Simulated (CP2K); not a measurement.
# CuSH (SMILES [SH][Cu]): GFN2-xTB

Aim: the energy difference between two shapes of CuSH at GFN2-xTB, from 2 runs. 

The calculation is run with CP2K 2026.2.

2 further runs of the same task are left out: 1 that didn't finish, 1 set aside as unsound or not needed.

## (1) The molecule

CuSH has 3 atoms, charge 0, and is taken as a singlet. SMILES: `[SH][Cu]`. The coordinates come from a PBE0-D4/def2-TZVP relaxation.

Bond lengths: S1–Cu2 2.117 Å, S1–H3 1.346 Å. Angles: Cu2–S1–H3 93.6°.

## (2) Energy and forces at GFN2-xTB

The input, cp2k_ase.py:

```python
import numpy as np
from ase import Atoms
from ase.calculators.cp2k import CP2K

atoms = Atoms(['S', 'Cu', 'H'],
              positions=[(-0.511900, 0.570500, -0.230300),
                         (1.309500, 0.076500, 0.729600),
                         (-0.808400, -0.711800, -0.512600)])
atoms.set_cell([18.1, 17.3, 17.2])
atoms.center()
inp = """
&FORCE_EVAL
  METHOD QS
  &DFT
    &QS
      METHOD XTB
      EPS_DEFAULT 1.0E-10
      &XTB
        GFN_TYPE TBLITE
        &TBLITE
          METHOD GFN2
        &END TBLITE
        CHECK_ATOMIC_CHARGES F
      &END XTB
    &END QS
    &POISSON
      PERIODIC NONE
      POISSON_SOLVER ANALYTIC
    &END POISSON
    &SCF
      SCF_GUESS ATOMIC
      EPS_SCF 1.0E-07
      MAX_SCF 150
      ADDED_MOS 2
      &DIAGONALIZATION
        ALGORITHM STANDARD
      &END DIAGONALIZATION
      &MIXING
        METHOD DIRECT_P_MIXING
        ALPHA 0.4
      &END MIXING
      &SMEAR ON
        METHOD FERMI_DIRAC
        ELECTRONIC_TEMPERATURE [K] 300
      &END SMEAR
    &END SCF
    # extra output
    &PRINT
      &MOMENTS
        PERIODIC F
        REFERENCE COM
        MAX_MOMENT 1
      &END MOMENTS
      &MO ON
        ENERGIES T
        OCCUPATION_NUMBERS T
        NDIGITS 6
        &EACH
          QS_SCF 0
        &END EACH
        ADD_LAST NUMERIC
      &END MO
      &HIRSHFELD OFF
      &END HIRSHFELD
    &END PRINT
  &END DFT
  &SUBSYS
  &END SUBSYS
&END FORCE_EVAL
"""
calc = CP2K(command="cp2k.psmp -s", label="gas", inp=inp, basis_set=None, basis_set_file=None, potential_file=None, pseudo_potential=None, xc=None, cutoff=None, max_scf=None, charge=None, uks=False,
            force_eval_method=None, print_level="LOW", poisson_solver=None, stress_tensor=False)
atoms.calc = calc
print("E / eV:", round(atoms.get_potential_energy(), 6))
forces = atoms.get_forces()
print(np.array2string(forces, precision=5, suppress_small=True))
print("largest force / (eV/A): %.4f" % np.linalg.norm(forces, axis=1).max())
```

Started as:

```console
$ OMP_NUM_THREADS=1 python cp2k_ase.py
```

Log:

```text
E / eV: -207.204368
[[-0.20778 -0.52065 -0.16287]
 [ 0.18728  0.01679  0.10495]
 [ 0.0205   0.50385  0.05792]]
largest force / (eV/A): 0.5838
```

gas.out, shortened:

```text
CP2K| version string:                                       CP2K version 2026.2
[...]
 GLOBAL| Method name                                                        CP2K
[...]
 GLOBAL| Run type                                                   ENERGY_FORCE
[...]
 *** WARNING in qs_kind_types.F:2330 :: Information provided in the input ***
 *** file regarding BASIS for KIND <S> will be ignored!                   ***
 *** WARNING in qs_kind_types.F:2330 :: Information provided in the input ***
 *** file regarding BASIS for KIND <Cu> will be ignored!                  ***
 *** WARNING in qs_kind_types.F:2330 :: Information provided in the input ***
 *** file regarding BASIS for KIND <H> will be ignored!                   ***
[...]
  *** SCF run converged in    15 steps ***
[...]
 ENERGY| Total FORCE_EVAL ( QS ) energy [hartree]             -7.614620752745702
[...]
```

Run time: 0.87 s. Hardware: 1 thread of Arm Neoverse V1, shared host.

## (3) The distorted shape at the same level

The input, calc.py:

```python
import numpy as np
from ase import Atoms
from ase.calculators.cp2k import CP2K

atoms = Atoms(['S', 'Cu', 'H'],
              positions=[(-0.510134, 0.558666, -0.231171),
                         (1.335068, 0.044281, 0.733601),
                         (-0.800849, -0.679493, -0.489695)])
atoms.set_cell([18.1, 17.2, 17.2])
atoms.center()
template = """
&FORCE_EVAL
  METHOD Quickstep
  &DFT
    ! Quickstep
    &QS
      METHOD XTB
      EPS_DEFAULT 1.0E-10
      &XTB
        GFN_TYPE TBLITE
        &TBLITE
          METHOD GFN2
        &END TBLITE
        CHECK_ATOMIC_CHARGES F
      &END XTB
    &END QS
    ! no periodic images
    &POISSON
      PERIODIC NONE
      POISSON_SOLVER ANALYTIC
    &END POISSON
    ! SCF settings
    &SCF
      SCF_GUESS ATOMIC
      EPS_SCF 1.0E-07
      MAX_SCF 150
      ADDED_MOS 2
      &DIAGONALIZATION
        ALGORITHM STANDARD
      &END DIAGONALIZATION
      &MIXING
        METHOD DIRECT_P_MIXING
        ALPHA 0.4
      &END MIXING
      &SMEAR ON
        METHOD FERMI_DIRAC
        ELECTRONIC_TEMPERATURE [K] 300
      &END SMEAR
    &END SCF
    ! extra output
    &PRINT
      &MOMENTS
        PERIODIC F
        REFERENCE COM
        MAX_MOMENT 1
      &END MOMENTS
      &MO ON
        ENERGIES T
        OCCUPATION_NUMBERS T
        NDIGITS 6
        &EACH
          QS_SCF 0
        &END EACH
        ADD_LAST NUMERIC
      &END MO
      &HIRSHFELD OFF
      &END HIRSHFELD
    &END PRINT
  &END DFT
  ! atoms, cell and kinds
  &SUBSYS
  &END SUBSYS
&END FORCE_EVAL
"""
calc = CP2K(command="cp2k.psmp -s", label="gas", inp=template, basis_set=None, basis_set_file=None, potential_file=None, pseudo_potential=None, xc=None, cutoff=None, max_scf=None, charge=None, uks=False,
            force_eval_method=None, print_level="LOW", poisson_solver=None, stress_tensor=False)
atoms.calc = calc
e = atoms.get_potential_energy()
f = atoms.get_forces()
print(f"energy = {e:.6f} eV")
print("forces (eV/angstrom):")
for s, v in zip(atoms.get_chemical_symbols(), f):
    print(f"{s:2s} {v[0]:10.5f} {v[1]:10.5f} {v[2]:10.5f}")
```

Started as:

```console
$ OMP_NUM_THREADS=1 python calc.py
```

Log:

```text
energy = -207.200911 eV
forces (eV/angstrom):
S     0.25264    0.43143    0.17262
Cu    0.00240    0.08854    0.00846
H    -0.25504   -0.51997   -0.18107
```

gas.out, shortened:

```text
CP2K| version string:                                       CP2K version 2026.2
[...]
 GLOBAL| Method name                                                        CP2K
[...]
 GLOBAL| Run type                                                   ENERGY_FORCE
[...]
 *** WARNING in qs_kind_types.F:2330 :: Information provided in the input ***
 *** file regarding BASIS for KIND <S> will be ignored!                   ***
 *** WARNING in qs_kind_types.F:2330 :: Information provided in the input ***
 *** file regarding BASIS for KIND <Cu> will be ignored!                  ***
 *** WARNING in qs_kind_types.F:2330 :: Information provided in the input ***
 *** file regarding BASIS for KIND <H> will be ignored!                   ***
[...]
  *** SCF run converged in    15 steps ***
[...]
 ENERGY| Total FORCE_EVAL ( QS ) energy [hartree]             -7.614493707862446
[...]
```

Run time: 0.89 s. Hardware: 1 thread of Arm Neoverse V1, shared host.

## (4) Summary of results

Level: GFN2-xTB.

| quantity | value |
| --- | --- |
| first shape: total energy | -7.61462 Eh |
| first shape: dipole moment (from atomic charges alone) | 3.19 D |
| first shape: HOMO energy | -10.03 eV |
| first shape: LUMO energy | -6.40 eV |
| first shape: HOMO–LUMO gap | 3.63 eV |
| distorted shape: total energy | -7.61449 Eh |
| distorted shape: dipole moment (from atomic charges alone) | 3.22 D |
| distorted shape: HOMO energy | -10.01 eV |
| distorted shape: LUMO energy | -6.43 eV |
| distorted shape: HOMO–LUMO gap | 3.58 eV |
| energy change with the atoms displaced | 0.003 eV |

**Reading.** With the atoms displaced the energy rises by 0.00 eV (0.3 kJ/mol). The first shape isn't relaxed at this level, so the change isn't measured from a minimum. The dipole (first shape) comes from point charges on the atoms alone, without atomic dipoles, so it is partial. The dipole (distorted shape) comes from point charges on the atoms alone, without atomic dipoles, so it is partial.
